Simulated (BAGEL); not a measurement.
# One shape, several levels: CH3BrMg (SMILES [CH3][Mg][Br])

Wanted: a comparison of 4 runs (HF/STO-3G, HF/3-21G, HF/6-31G*, B3LYP/cc-pVDZ) of CH3BrMg. 

The calculation is run with BAGEL 1.2.2.

3 further runs of the same task are left out: 3 that didn't finish.

### 1 The structure to begin with

The species is CH3BrMg (6 atoms), meant as a singlet with charge 0. SMILES: `[CH3][Mg][Br]`. One bond was lengthened or shortened from a relaxed shape.

Bond lengths: C1–Mg2 2.067 Å, Mg2–Br3 2.345 Å, C1–H4 1.094 Å, C1–H5 1.258 Å, C1–H6 1.094 Å. Angles: C1–Mg2–Br3 180.0°, Mg2–C1–H4 111.4°, Mg2–C1–H5 111.4°, Mg2–C1–H6 111.4°, H4–C1–H5 107.5°, H4–C1–H6 107.5°, H5–C1–H6 107.5°.

### 2 The energy at HF/STO-3G (density fitting with qzvpp-jkfit) (run 1)

File hf.json:

```json
{ "bagel": [

{
  "title": "molecule",
  "basis": "sto-3g",
  "df_basis": "qzvpp-jkfit",
  "angstrom": "true",
  "geometry": [
    { "atom": "C", "xyz": [   -0.645842,    0.427338,   -0.288084 ] },
    { "atom": "Mg", "xyz": [    0.744358,   -0.741262,    0.699516 ] },
    { "atom": "Br", "xyz": [    2.321758,   -2.066862,    1.820016 ] },
    { "atom": "H", "xyz": [   -1.544042,   -0.145062,   -0.536584 ] },
    { "atom": "H", "xyz": [   -0.180100,    0.884800,   -1.363200 ] },
    { "atom": "H", "xyz": [   -0.957842,    1.278838,    0.323216 ] }
  ]
},
{
  "title": "hf"
},
{
  "title": "print",
  "file": "orbitals.molden",
  "orbitals": "true"
}

]}
```

Run with:

```
$ BAGEL_NUM_THREADS=1 BAGEL hf.json > hf.out
```

Standard output:

```text
* using 1 threads per process

  ===============================================================
  ===============================================================

  *** Geometry ***

  { "atom" : "C", "xyz" : [     -1.220465,      0.807552,     -0.544400 ] },
  { "atom" : "Mg", "xyz" : [      1.406633,     -1.400782,      1.321894 ] },
  { "atom" : "Br", "xyz" : [      4.387487,     -3.905803,      3.439332 ] },
  { "atom" : "H", "xyz" : [     -2.917817,     -0.274127,     -1.013997 ] },
  { "atom" : "H", "xyz" : [     -0.340340,      1.672030,     -2.576075 ] },
  { "atom" : "H", "xyz" : [     -1.810059,      2.416654,      0.610790 ] },

  Number of auxiliary basis functions:      507

  Since a DF basis is specified, we compute 2- and 3-index integrals:
    o Being stored without compression. Storage requirement is 0.005 GB

  Number of basis functions:       35
  Number of electrons      :       56

    * METHOD: MOLECULE                             0.15

  *** RHF ***

  === Nuclear Repulsion ===
   165.8317489890

      * DIIS with orbital gradients will be used.

  === RHF iteration (sto-3g) ===
      0      -2780.96163306          0.00898973           0.03
      1      -2781.00901075          0.00217631           0.02
      2      -2781.01204742          0.00058175           0.02
      3      -2781.01233780          0.00012162           0.03
      4      -2781.01234700          0.00002546           0.02
      5      -2781.01234741          0.00000518           0.02
      6      -2781.01234743          0.00000062           0.03
      7      -2781.01234743          0.00000011           0.03
      8      -2781.01234743          0.00000003           0.02
      9      -2781.01234743          0.00000000           0.02
    * SCF iteration converged.

    * Permanent dipole moment:
           (    0.679334,    -0.527648,     0.411305) a.u.

    * METHOD: HF                                   0.35

    * METHOD: PRINT                                0.00

  ===============================================================
```

Run time: 0.66 s. Hardware: 1 thread of Arm Neoverse V2, shared host.

### 3 A single-point energy at HF/3-21G (density fitting with qzvpp-jkfit) (run 2)

File hf.json:

```json
{ "bagel" : [

{
  "title" : "molecule",
  "basis" : "3-21g",
  "df_basis" : "qzvpp-jkfit",
  "angstrom" : "true",
  "geometry" : [
    { "atom" : "C", "xyz" : [      -0.645842,       0.427338,      -0.288084 ] },
    { "atom" : "Mg", "xyz" : [       0.744358,      -0.741262,       0.699516 ] },
    { "atom" : "Br", "xyz" : [       2.321758,      -2.066862,       1.820016 ] },
    { "atom" : "H", "xyz" : [      -1.544042,      -0.145062,      -0.536584 ] },
    { "atom" : "H", "xyz" : [      -0.180100,       0.884800,      -1.363200 ] },
    { "atom" : "H", "xyz" : [      -0.957842,       1.278838,       0.323216 ] }
  ]
},

{
  "title" : "hf"
},

{
  "title" : "print",
  "file" : "orbitals.molden",
  "orbitals" : "true"
}

]}
```

Run with:

```
$ BAGEL_NUM_THREADS=1 BAGEL hf.json > hf.out
```

Standard output:

```text
* using 1 threads per process

  ===============================================================
  ===============================================================

  *** Geometry ***

  { "atom" : "C", "xyz" : [     -1.220465,      0.807552,     -0.544400 ] },
  { "atom" : "Mg", "xyz" : [      1.406633,     -1.400782,      1.321894 ] },
  { "atom" : "Br", "xyz" : [      4.387487,     -3.905803,      3.439332 ] },
  { "atom" : "H", "xyz" : [     -2.917817,     -0.274127,     -1.013997 ] },
  { "atom" : "H", "xyz" : [     -0.340340,      1.672030,     -2.576075 ] },
  { "atom" : "H", "xyz" : [     -1.810059,      2.416654,      0.610790 ] },

  Number of auxiliary basis functions:      507

  Since a DF basis is specified, we compute 2- and 3-index integrals:
    o Being stored without compression. Storage requirement is 0.010 GB

  Number of basis functions:       50
  Number of electrons      :       56

    * METHOD: MOLECULE                             0.16

  *** RHF ***

  === Nuclear Repulsion ===
   165.8317489890

      * DIIS with orbital gradients will be used.

  === RHF iteration (3-21g) ===
      0      -2797.91888832          0.01490004           0.04
      1      -2797.96991858          0.00508854           0.04
      2      -2797.97644701          0.00124710           0.04
      3      -2797.97686894          0.00017669           0.04
      4      -2797.97689289          0.00006074           0.04
      5      -2797.97689581          0.00001249           0.04
      6      -2797.97689592          0.00000325           0.04
      7      -2797.97689592          0.00000055           0.04
      8      -2797.97689592          0.00000014           0.04
      9      -2797.97689592          0.00000007           0.04
     10      -2797.97689592          0.00000001           0.04
    * SCF iteration converged.

    * Permanent dipole moment:
           (    0.724031,    -0.560264,     0.434765) a.u.

    * METHOD: HF                                   0.52

    * METHOD: PRINT                                0.00

  ===============================================================
```

Run time: 0.84 s. Hardware: 1 thread of Arm Neoverse V2, shared host.

### 4 The energy at HF/6-31G(d) (density fitting with qzvpp-jkfit, spherical functions) (run 3)

File job.json:

```json
{ "bagel" : [

{
  "title" : "molecule",
  "basis" : "6-31gs.json",
  "df_basis" : "qzvpp-jkfit",
  "angstrom" : "true",
  "geometry" : [
    { "atom" : "C", "xyz" : [      -0.645842,       0.427338,      -0.288084 ] },
    { "atom" : "Mg", "xyz" : [       0.744358,      -0.741262,       0.699516 ] },
    { "atom" : "Br", "xyz" : [       2.321758,      -2.066862,       1.820016 ] },
    { "atom" : "H", "xyz" : [      -1.544042,      -0.145062,      -0.536584 ] },
    { "atom" : "H", "xyz" : [      -0.180100,       0.884800,      -1.363200 ] },
    { "atom" : "H", "xyz" : [      -0.957842,       1.278838,       0.323216 ] }
  ]
},

{
  "title" : "hf"
},

{
  "title" : "print",
  "file" : "orbitals.molden",
  "orbitals" : "true"
}

]}
```

The basis set 6-31G* is read from a file made from the Basis Set Exchange's data (not shown).

Run with:

```
$ BAGEL_NUM_THREADS=1 BAGEL job.json > job.out
```

Standard output:

```text
* using 1 threads per process

  ===============================================================
  ===============================================================

  *** Geometry ***

  { "atom" : "C", "xyz" : [     -1.220465,      0.807552,     -0.544400 ] },
  { "atom" : "Mg", "xyz" : [      1.406633,     -1.400782,      1.321894 ] },
  { "atom" : "Br", "xyz" : [      4.387487,     -3.905803,      3.439332 ] },
  { "atom" : "H", "xyz" : [     -2.917817,     -0.274127,     -1.013997 ] },
  { "atom" : "H", "xyz" : [     -0.340340,      1.672030,     -2.576075 ] },
  { "atom" : "H", "xyz" : [     -1.810059,      2.416654,      0.610790 ] },

  Number of auxiliary basis functions:      507

  Since a DF basis is specified, we compute 2- and 3-index integrals:
    o Being stored without compression. Storage requirement is 0.020 GB

  Number of basis functions:       70
  Number of electrons      :       56

    * METHOD: MOLECULE                             0.22

  *** RHF ***

  === Nuclear Repulsion ===
   165.8317489890

      * DIIS with orbital gradients will be used.

  === RHF iteration (6-31gs.json) ===
      0      -2811.29717359          0.01222660           0.07
      1      -2811.36074293          0.00542717           0.07
      2      -2811.37225059          0.00108334           0.07
      3      -2811.37297266          0.00020636           0.07
      4      -2811.37301082          0.00006042           0.06
      5      -2811.37301494          0.00002095           0.07
      6      -2811.37301532          0.00000867           0.07
      7      -2811.37301538          0.00000199           0.07
      8      -2811.37301538          0.00000067           0.07
      9      -2811.37301538          0.00000021           0.07
     10      -2811.37301538          0.00000007           0.07
     11      -2811.37301538          0.00000002           0.07
     12      -2811.37301538          0.00000001           0.07
    * SCF iteration converged.

    * Permanent dipole moment:
           (    0.631152,    -0.478998,     0.363474) a.u.

    * METHOD: HF                                   1.08

    * METHOD: PRINT                                0.01

  ===============================================================
```

Wall time 1.5 s (1 thread of Arm Neoverse V2, shared host); peak memory 0.11 GiB.

### 5 A single-point energy at B3LYP/cc-pVDZ (density fitting with qzvpp-jkfit) (run 4)

File input.json:

```json
{ "bagel": [

{
  "title": "molecule",
  "basis": "cc-pvdz.json",
  "df_basis": "qzvpp-jkfit",
  "angstrom": true,
  "geometry": [
    { "atom": "C", "xyz": [      -0.645842,       0.427338,      -0.288084 ] },
    { "atom": "Mg", "xyz": [       0.744358,      -0.741262,       0.699516 ] },
    { "atom": "Br", "xyz": [       2.321758,      -2.066862,       1.820016 ] },
    { "atom": "H", "xyz": [      -1.544042,      -0.145062,      -0.536584 ] },
    { "atom": "H", "xyz": [      -0.180100,       0.884800,      -1.363200 ] },
    { "atom": "H", "xyz": [      -0.957842,       1.278838,       0.323216 ] }
  ]
},

{
  "title": "ks",
  "xc_func": "b3lyp"
},

{
  "title": "print",
  "file": "orbitals.molden",
  "orbitals": true
}

]}
```

The basis set cc-pVDZ is read from a file made from the Basis Set Exchange's data (not shown).

Run with:

```
$ BAGEL_NUM_THREADS=1 BAGEL input.json > input.out
```

Standard output:

```text
* using 1 threads per process

  ===============================================================
  ===============================================================

  *** Geometry ***

  { "atom" : "C", "xyz" : [     -1.220465,      0.807552,     -0.544400 ] },
  { "atom" : "Mg", "xyz" : [      1.406633,     -1.400782,      1.321894 ] },
  { "atom" : "Br", "xyz" : [      4.387487,     -3.905803,      3.439332 ] },
  { "atom" : "H", "xyz" : [     -2.917817,     -0.274127,     -1.013997 ] },
  { "atom" : "H", "xyz" : [     -0.340340,      1.672030,     -2.576075 ] },
  { "atom" : "H", "xyz" : [     -1.810059,      2.416654,      0.610790 ] },

  Number of auxiliary basis functions:      507

  Since a DF basis is specified, we compute 2- and 3-index integrals:
    o Being stored without compression. Storage requirement is 0.022 GB

  Number of basis functions:       74
  Number of electrons      :       56

    * METHOD: MOLECULE                             0.21

  *** Kohn-Sham DFT ***

    * Removing 9147 points whose weight is below 1.00e-10
    * Grid points: 80289

  === Nuclear Repulsion ===
   165.8317489890

       - DIIS with orbital gradients will be used.

  === KS iteration (b3lyp / cc-pvdz.json) ===
      0      -2777.40038614          0.04511616           0.28
      1      -2600.13545049          0.22738896           0.27
      2      -2667.67707293          0.25519332           0.27
      3      -2784.89747826          0.07495987           0.27
      4      -2608.57740979          0.20081797           0.27
      5      -2783.04146297          0.09929350           0.27
      6      -2806.76414685          0.07323482           0.28
      7      -2813.89828667          0.02448953           0.28
      8      -2803.25767507          0.07169486           0.28
      9      -2814.05842807          0.01930937           0.27
     10      -2814.22510680          0.00225476           0.27
     11      -2814.22672401          0.00117071           0.27
     12      -2814.22783686          0.00025398           0.27
     13      -2814.22787104          0.00008087           0.28
     14      -2814.22787487          0.00001232           0.27
     15      -2814.22787498          0.00000188           0.27
     16      -2814.22787498          0.00000034           0.28
     17      -2814.22787498          0.00000011           0.27
     18      -2814.22787498          0.00000003           0.27
     19      -2814.22787498          0.00000001           0.28
     20      -2814.22787498          0.00000000           0.27
    * SCF iteration converged.

    * Permanent dipole moment:
           (    0.565042,    -0.440119,     0.344077) a.u.

    * METHOD: KS                                   6.09

    * METHOD: PRINT                                0.01

  ===============================================================
```

Wall time 6.6 s (1 thread of Arm Neoverse V2, shared host); peak memory 0.33 GiB.

### 6 The series

| run | level | energy (Eh) | dipole moment (D) | HOMO energy (eV) | LUMO energy (eV) | wall time |
| --- | --- | --- | --- | --- | --- | --- |
| 1 | HF/STO-3G (density fitting with qzvpp-jkfit) | -2781.012347 | 2.42 | -6.95 | 9.00 | 0.66 s |
| 2 | HF/3-21G (density fitting with qzvpp-jkfit) | -2797.976896 | 2.58 | -10.26 | 1.46 | 0.84 s |
| 3 | HF/6-31G* (density fitting with qzvpp-jkfit, spherical functions) | -2811.373015 | 2.22 | -10.30 | 1.30 | 1.5 s |
| 4 | B3LYP/cc-pVDZ (density fitting with qzvpp-jkfit) | -2814.227875 | 2.02 | -7.26 | -1.28 | 6.6 s |

### 7 Outcome

```
            quantity           value
 run 4: total energy  -2814.22787 Eh
run 4: dipole moment          2.02 D
  run 4: HOMO energy        -7.26 eV
  run 4: LUMO energy        -1.28 eV
run 4: HOMO–LUMO gap         5.97 eV
```

In words: The dipole moment (its size) runs from 2.02 D (B3LYP/cc-pVDZ) to 2.58 D (HF/3-21G). The two ends differ in method and basis. The HOMO–LUMO gap runs from 5.97 eV (B3LYP/cc-pVDZ) to 15.95 eV (HF/STO-3G). In run 1 the basis is minimal, so the values are rough. All runs together took 9.6 s, the longest 6.6 s.
